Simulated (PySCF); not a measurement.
# C4H9B: geometry, NMR shifts, spin-spin couplings, electronic excitations and core binding energies, part 2 of 2

PySCF 2.14.0. Atoms count from 0. Earlier steps stand in the parts before.

## 5. TDDFT and polarisability: CAM-B3LYP/def2-SVPD

What the job is given:

```
{"job": {"kind": "uv", "xc": "CAM-B3LYP", "basis": "def2-SVPD", "ip": true}, "charge": 0, "multiplicity": 1}
B      0.416791     1.259074     0.064211
C     -0.308465    -0.545082     0.428878
C     -1.708047    -0.968119     0.125117
C      0.659594    -0.349882    -0.539251
C      1.826314     0.450511    -0.231826
H     -0.148568     1.912621    -0.779918
H      0.315551     1.577763     1.223603
H      0.007080    -0.613289     1.474129
H     -2.428954    -0.407590     0.739001
H     -1.960049    -0.804701    -0.932655
H     -1.851286    -2.037312     0.354195
H      0.348264    -0.429585    -1.586376
H      2.451625     0.724993    -1.083915
H      2.378780     0.229669     0.685556
```

Method: TDDFT CAM-B3LYP/def2-SVPD, vertical, gas phase, core orbitals frozen in the response.

What it wrote:

```text
coarse grid: 11016 points
cycle   1  E = -182.3406997417  dE =  6.429e-01  |g| = 2.636e-01  |ddm| = 5.663e+00
cycle   2  E = -182.3543455858  dE = -1.365e-02  |g| = 1.975e-01  |ddm| = 8.894e-01
cycle   3  E = -182.3644347381  dE = -1.009e-02  |g| = 4.404e-02  |ddm| = 3.792e-01
cycle   4  E = -182.3648602934  dE = -4.256e-04  |g| = 2.083e-02  |ddm| = 1.067e-01
cycle   5  E = -182.3649724271  dE = -1.121e-04  |g| = 3.194e-03  |ddm| = 3.835e-02
cycle   6  E = -182.3649752823  dE = -2.855e-06  |g| = 1.058e-03  |ddm| = 8.620e-03
final grid: 104392 points
cycle   7  E = -182.4035550603  dE = -3.349e-05  |g| = 3.115e-03  |ddm| = 9.462e-02
cycle   8  E = -182.4035558810  dE = -8.207e-07  |g| = 2.705e-03  |ddm| = 1.345e-02
cycle   9  E = -182.4035578029  dE = -1.922e-06  |g| = 1.396e-04  |ddm| = 4.485e-03
cycle  10  E = -182.4035578096  dE = -6.718e-09  |g| = 9.896e-05  |ddm| = 8.270e-04
cycle  11  E = -182.4035578121  dE = -2.551e-09  |g| = 2.049e-05  |ddm| = 1.893e-04
cycle  12  E = -182.4035578123  dE = -1.394e-10  |g| = 8.084e-06  |ddm| = 5.834e-05
converged SCF energy = -182.4035578123

Static polarisability (au): isotropic 64.597, principal 55.837 59.545 78.408

Singlet excitations
state   eV       nm        f      main configurations
  1   6.3860    194.2   0.19190   H->L 0.94
  2   7.3125    169.6   0.00301   H->L+1 0.79
  3   7.3949    167.7   0.01710   H-2->L 0.65, H-1->L 0.20
  4   7.4264    167.0   0.01747   H-1->L 0.58, H-2->L 0.23, H->L+2 0.12
  5   7.6555    162.0   0.05279   H->L+2 0.74, H-1->L 0.10
  6   7.7612    159.7   0.10486   H->L+3 0.48, H->L+4 0.42
  7   7.9498    156.0   0.07814   H->L+4 0.50, H->L+3 0.34
  8   8.6532    143.3   0.03275   H-2->L+1 0.27, H->L+5 0.19, H-1->L+2 0.17
  9   8.6705    143.0   0.03534   H-1->L+1 0.35, H->L+5 0.20, H-1->L+2 0.19
 10   8.7010    142.5   0.00951   H->L+5 0.30, H->L+6 0.19, H-2->L+1 0.18

Triplet excitations (Tamm-Dancoff, eV): 4.6706 6.2345 6.9871 7.1599
Vertical ionisation energy (delta-SCF) = 9.4817 eV
```

It took 37 s on 1 thread, shared host.

Frontier orbitals and where they lie:

```
orbital      eV                      atoms
 HOMO−3  -12.11  C2 20 %, C3 15 %, C1 14 %
 HOMO−2  -10.18  B0 29 %, H5 24 %, C3 18 %
 HOMO−1  -10.05  B0 29 %, H6 23 %, C4 12 %
   HOMO   -8.69  C4 24 %, C1 22 %, B0 21 %
   LUMO    0.81   C3 26 %, C1 24 %, C4 9 %
 LUMO+1    1.40   C2 24 %, B0 23 %, H9 9 %
 LUMO+2    1.75  B0 30 %, C2 11 %, C4 10 %
```

With each of the 10 states as a Gaussian band of 0.4 eV half-width at 1/e, the curve within the window shown has maxima at 194 nm (ε 7,800), 160 nm (ε 9,500), 144 nm (ε 3,300) L/(mol cm). Beyond the last state computed it falls off for lack of states. The curve at chosen wavelengths:

```tsv
nm	ε (L/mol/cm)
138	1568
141	2802
144	3333
147	3265
150	3826
153	5686
156	8028
159	9399
162	9049
165	7338
168	5162
171	3265
174	2019
178	1591
181	2226
184	3558
187	5251
190	6788
193	7670
196	7641
199	6781
202	5414
205	3927
208	2608
211	1600
214	912
```

Further results of this job:

```
           property  computed
  dipole moment (D)      2.13
polarisability (Å³)      9.57
 HOMO–LUMO gap (eV)      9.50
      −ε(HOMO) (eV)      8.69
```

## 6. Shielding tensors: mPW1PW91/pcSseg-2

Same as in step 5 but for these lines:

```diff
@@ -1,2 +1,2 @@
-{"job": {"kind": "uv", "xc": "CAM-B3LYP", "basis": "def2-SVPD", "ip": true}, "charge": 0, "multiplicity": 1}
+{"job": {"kind": "nmr", "xc": "mPW1PW91", "basis": "pcSseg-2", "pop": false}, "charge": 0, "multiplicity": 1}
 B      0.416791     1.259074     0.064211
```

With the program's defaults for keys left out, this is: GIAO mPW1PW91/pcSseg-2 NMR shielding, non-relativistic, gas phase.

What it wrote:

```text
coarse grid: 11016 points
cycle   1  E = -182.6316801752  dE =  4.747e-01  |g| = 3.639e-01  |ddm| = 2.342e+00
cycle   2  E = -182.6279079846  dE =  3.772e-03  |g| = 3.963e-01  |ddm| = 7.041e-01
cycle   3  E = -182.6707593846  dE = -4.285e-02  |g| = 5.762e-02  |ddm| = 3.506e-01
cycle   4  E = -182.6712980510  dE = -5.387e-04  |g| = 3.427e-02  |ddm| = 6.159e-02
cycle   5  E = -182.6715996419  dE = -3.016e-04  |g| = 5.527e-03  |ddm| = 2.748e-02
cycle   6  E = -182.6716067981  dE = -7.156e-06  |g| = 1.789e-03  |ddm| = 5.024e-03
final grid: 104392 points
cycle   7  E = -182.6751483205  dE = -1.015e-04  |g| = 6.322e-03  |ddm| = 5.231e-02
cycle   8  E = -182.6751454543  dE =  2.866e-06  |g| = 7.156e-03  |ddm| = 1.009e-02
cycle   9  E = -182.6751589252  dE = -1.347e-05  |g| = 3.444e-04  |ddm| = 5.299e-03
cycle  10  E = -182.6751589354  dE = -1.018e-08  |g| = 2.888e-04  |ddm| = 5.257e-04
cycle  11  E = -182.6751589560  dE = -2.057e-08  |g| = 6.480e-05  |ddm| = 2.377e-04
cycle  12  E = -182.6751589570  dE = -9.982e-10  |g| = 2.063e-05  |ddm| = 5.763e-05
converged SCF energy = -182.6751589570

GIAO shielding tensors (ppm)
atom      isotropic    diamagn.    paramagn.     s11        s22        s33       span
  0 B      144.693     193.518     -48.825    109.326    150.726    174.026     64.700
  1 C       70.334     256.560    -186.227    -27.012     85.098    152.915    179.927
  2 C      163.248     239.841     -76.593    151.200    152.770    185.774     34.575
  3 C       70.933     258.049    -187.116     -9.254     71.187    150.867    160.121
  4 C      151.040     250.305     -99.264    122.582    152.167    178.371     55.789
  5 H       31.450      31.403       0.047     27.133     28.598     38.619     11.487
  6 H       29.691      31.245      -1.553     26.778     28.781     33.515      6.736
  7 H       26.744      33.576      -6.832     22.871     25.304     32.058      9.186
  8 H       29.416      28.879       0.537     24.692     27.686     35.869     11.177
  9 H       29.711      29.959      -0.248     25.931     28.886     34.317      8.386
 10 H       29.398      27.935       1.462     25.377     26.687     36.129     10.751
 11 H       26.347      33.560      -7.214     22.867     26.162     30.011      7.144
 12 H       29.216      29.223      -0.007     24.786     25.946     36.915     12.129
 13 H       29.944      30.785      -0.841     24.738     26.751     38.343     13.604
```

Wall time 36 s (1 thread, shared host).

This run: δ C1 113.2, C3 112.6, C4 32.5, C2 20.3, H11 4.95, H7 4.55 ppm.

## 7. Core holes by ΔSCF: SCAN, X2C

Same as in step 6 but for these lines:

```diff
@@ -1,2 +1,2 @@
-{"job": {"kind": "nmr", "xc": "mPW1PW91", "basis": "pcSseg-2", "pop": false}, "charge": 0, "multiplicity": 1}
+{"job": {"kind": "xps"}, "charge": 0, "multiplicity": 1}
 B      0.416791     1.259074     0.064211
```

Method: delta-SCF UKS SCAN, pcX-2 on the ionised atom, pcseg-1 elsewhere, spin-free X2C.

What it wrote:

```text
ground state, core basis on atom 0 (B), 146 functions
  cycle   1  E = -182.52640284  |g| = 4.48e-01
  cycle   2  E = -182.48784722  |g| = 5.76e-01
  cycle   3  E = -182.58569531  |g| = 9.87e-02
  cycle   4  E = -182.58784972  |g| = 4.78e-02
  cycle   5  E = -182.58847903  |g| = 8.79e-03
  cycle   6  E = -182.58849568  |g| = 4.26e-03
  cycle   7  E = -182.58849883  |g| = 9.80e-04
  cycle   8  E = -182.58849840  |g| = 4.35e-04
  E(ground) = -182.59784891 Eh
hole in B 1s of atom 0
  cycle   1  E = -175.01023359  |g| = 1.18e+00
  cycle   2  E = -174.08789397  |g| = 1.69e+00
  cycle   3  E = -175.37175784  |g| = 3.34e-01
  cycle   4  E = -175.42047130  |g| = 1.75e-01
  cycle   5  E = -175.43724447  |g| = 4.61e-02
  cycle   6  E = -175.43832734  |g| = 1.47e-02
  cycle   7  E = -175.43846416  |g| = 9.55e-03
  cycle   8  E = -175.43854111  |g| = 4.55e-03
  cycle   9  E = -175.43856933  |g| = 3.26e-03
  cycle  10  E = -175.43859062  |g| = 1.65e-03
  cycle  11  E = -175.43859472  |g| = 6.52e-04
  cycle  12  E = -175.43859564  |g| = 3.27e-04
  E(ion) = -175.44805034 Eh   <S^2> = 0.7926   hole on atom = 1.000   binding energy = 194.556 eV
ground state, core basis on atom 1 (C), 146 functions
  cycle   1  E = -182.59634766  |g| = 5.83e-02
  cycle   2  E = -182.59626605  |g| = 2.55e-02
  cycle   3  E = -182.59622803  |g| = 2.82e-02
  cycle   4  E = -182.59642787  |g| = 6.01e-03
  cycle   5  E = -182.59643822  |g| = 5.93e-04
  cycle   6  E = -182.59643871  |g| = 2.36e-04
  E(ground) = -182.60490183 Eh
hole in C 1s of atom 1
  cycle   1  E = -171.31667438  |g| = 1.52e+00
  cycle   2  E = -170.14196648  |g| = 2.11e+00
  cycle   3  E = -171.77037641  |g| = 5.11e-01
  cycle   4  E = -171.82893062  |g| = 3.58e-01
  cycle   5  E = -171.90283465  |g| = 8.32e-02
  cycle   6  E = -171.90582011  |g| = 2.52e-02
  cycle   7  E = -171.90612249  |g| = 1.19e-02
  cycle   8  E = -171.90621608  |g| = 3.19e-03
  cycle   9  E = -171.90622806  |g| = 2.07e-03
  cycle  10  E = -171.90623318  |g| = 8.69e-04
  cycle  11  E = -171.90623452  |g| = 2.94e-04
  E(ion) = -171.91408837 Eh   <S^2> = 0.7866   hole on atom = 1.000   binding energy = 290.912 eV
ground state, core basis on atom 2 (C), 146 functions
  cycle   1  E = -182.59389007  |g| = 5.83e-02
  cycle   2  E = -182.59374681  |g| = 2.99e-02
  cycle   3  E = -182.59369457  |g| = 3.23e-02
  cycle   4  E = -182.59396789  |g| = 7.06e-03
  cycle   5  E = -182.59398158  |g| = 2.79e-04
  E(ground) = -182.60203053 Eh
hole in C 1s of atom 2
  cycle   1  E = -171.33881325  |g| = 1.50e+00
  cycle   2  E = -170.70238781  |g| = 1.77e+00
  cycle   3  E = -171.81041353  |g| = 4.15e-01
  cycle   4  E = -171.83040747  |g| = 3.40e-01
  cycle   5  E = -171.89610151  |g| = 5.15e-02
  cycle   6  E = -171.89699007  |g| = 2.44e-02
  cycle   7  E = -171.89730629  |g| = 7.40e-03
  cycle   8  E = -171.89733611  |g| = 3.65e-03
  cycle   9  E = -171.89734395  |g| = 1.24e-03
  cycle  10  E = -171.89734648  |g| = 6.24e-04
  cycle  11  E = -171.89734671  |g| = 2.68e-04
  E(ion) = -171.90497016 Eh   <S^2> = 0.7680   hole on atom = 1.000   binding energy = 291.082 eV
ground state, core basis on atom 3 (C), 146 functions
  cycle   1  E = -182.59606593  |g| = 5.84e-02
  cycle   2  E = -182.59600283  |g| = 2.46e-02
  cycle   3  E = -182.59596628  |g| = 2.71e-02
  cycle   4  E = -182.59615003  |g| = 5.23e-03
  cycle   5  E = -182.59615849  |g| = 9.04e-04
  cycle   6  E = -182.59615808  |g| = 3.05e-04
  E(ground) = -182.60486738 Eh
hole in C 1s of atom 3
  cycle   1  E = -171.31247958  |g| = 1.52e+00
  cycle   2  E = -170.19473739  |g| = 2.07e+00
  cycle   3  E = -171.80225195  |g| = 4.19e-01
  cycle   4  E = -171.87085703  |g| = 1.80e-01
  cycle   5  E = -171.88852786  |g| = 5.43e-02
  cycle   6  E = -171.89012843  |g| = 1.06e-02
  cycle   7  E = -171.89022248  |g| = 6.51e-03
  cycle   8  E = -171.89026551  |g| = 3.92e-03
  cycle   9  E = -171.89028690  |g| = 3.74e-03
  cycle  10  E = -171.89030550  |g| = 1.64e-03
  cycle  11  E = -171.89031060  |g| = 6.29e-04
  cycle  12  E = -171.89031067  |g| = 2.60e-04
  E(ion) = -171.89780515 Eh   <S^2> = 0.7886   hole on atom = 1.000   binding energy = 291.354 eV
ground state, core basis on atom 4 (C), 146 functions
  cycle   1  E = -182.59534716  |g| = 5.95e-02
  cycle   2  E = -182.59516827  |g| = 3.48e-02
  cycle   3  E = -182.59527322  |g| = 2.80e-02
  cycle   4  E = -182.59547413  |g| = 2.80e-03
  cycle   5  E = -182.59547637  |g| = 4.75e-04
  E(ground) = -182.60368956 Eh
hole in C 1s of atom 4
  cycle   1  E = -171.35494937  |g| = 1.51e+00
  cycle   2  E = -170.59949971  |g| = 1.87e+00
  cycle   3  E = -171.84755560  |g| = 4.15e-01
  cycle   4  E = -171.88015864  |g| = 2.98e-01
  cycle   5  E = -171.92909373  |g| = 5.48e-02
  cycle   6  E = -171.93026102  |g| = 1.88e-02
  cycle   7  E = -171.93043440  |g| = 7.62e-03
  cycle   8  E = -171.93047144  |g| = 2.24e-03
  cycle   9  E = -171.93047366  |g| = 1.27e-03
  cycle  10  E = -171.93047581  |g| = 3.79e-04
  E(ion) = -171.93787457 Eh   <S^2> = 0.7689   hole on atom = 1.000   binding energy = 290.232 eV
```

Wall time 33 s (1 thread, shared host).

Binding energies by hole, beside the orbital energy of the ground state; the difference holds orbital relaxation and, for a density functional, its self-interaction error:

```
     hole  stands for  ΔSCF (eV)  −ε (eV)   ⟨S²⟩
B1s on B0          B0     194.56    179.3  0.793
C1s on C1          C1     290.91    274.6  0.787
C1s on C2          C2     291.08    273.9  0.768
C1s on C3          C3     291.35    274.7  0.789
C1s on C4          C4     290.23    273.5  0.769
```

## 8. Comparing the runs: NMR shifts

Shifts (ppm) of some atoms, chosen among heavy atoms and hydrogens apart, with basis size and wall time:

```
              run     C1     C3    C4    C2   H11    H7     B0  functions  time
    PBE0/pcSseg-1  109.5  109.0  32.4  20.0  4.70  4.34  -45.7        130  10 s
mPW1PW91/pcSseg-2  113.2  112.6  32.5  20.3  4.95  4.55  -45.6        306  36 s
```

## 9. Results

What follows sums up all 2 parts.

| quantity | value |
| --- | --- |
| point group | C1 |
| rotational constants (main isotopes) | 12.72, 3.46, 3.18 GHz |
| ¹³C shifts against TMS (PBE0/pcSseg-1) | 109.5, 109.0, 32.4, 20.0 ppm |
| ¹H shifts against TMS (PBE0/pcSseg-1) | 4.70, 4.34, 2.10, 1.97, 1.91, 1.64, 1.51, 1.38, -0.06 ppm |
| ¹¹B shifts against BF3·OEt2 (PBE0/pcSseg-1) | -45.7 ppm |
| largest coupling of the table (B3LYP/pcJ-1) | ¹J(C,H) C1–H7, 170.0 Hz |
| lowest singlet (CAM-B3LYP/def2-SVPD) | 6.39 eV (194 nm), f = 0.192 |
| lowest triplet | 4.67 eV |
| vertical ionisation energy (ΔSCF) | 9.48 eV |
| C1s binding energies, SCAN/pcX-2 | C3 291.35, C2 291.08, C1 290.91, C4 290.23 eV |
| B1s binding energies, SCAN/pcX-2 | B0 194.56 eV |
| range of the shift of C1 | 109.5 to 113.2 ppm |

What this shows: Over 25 steps the energy fell by 0.477 eV; of the close pairs, B0–C4 changed most, 3.132 to 1.652 Å. No frequency check was run at this level, so the end point may be a saddle. The structure rearranged or came apart on optimisation; the results belong to the end geometry, not to the formula as drawn. Shifts at one fixed geometry are not the observed spectrum, which averages over the motion. At PBE0/pcSseg-1: The largest span, 174 ppm, is at C1, where the paramagnetic term is -184 ppm. Of the pairs tabulated at B3LYP/pcJ-1, C1–H7 couples most strongly (170.0 Hz; Fermi contact 168.9 Hz). The first singlet state (HOMO→LUMO 0.94) lies at 6.39 eV and is bright. The lowest triplet lies 1.72 eV below the lowest singlet (triplets in Tamm-Dancoff, singlets in full TDDFT). The orbital energy would give 8.69 eV for ionisation, ΔSCF gives 9.48 eV. C3 binds its C1s electron 1.12 eV more tightly than C4. Across the 2 runs the shift of C1 moves most, between 109.5 (PBE0/pcSseg-1) and 113.2 ppm (mPW1PW91/pcSseg-2).
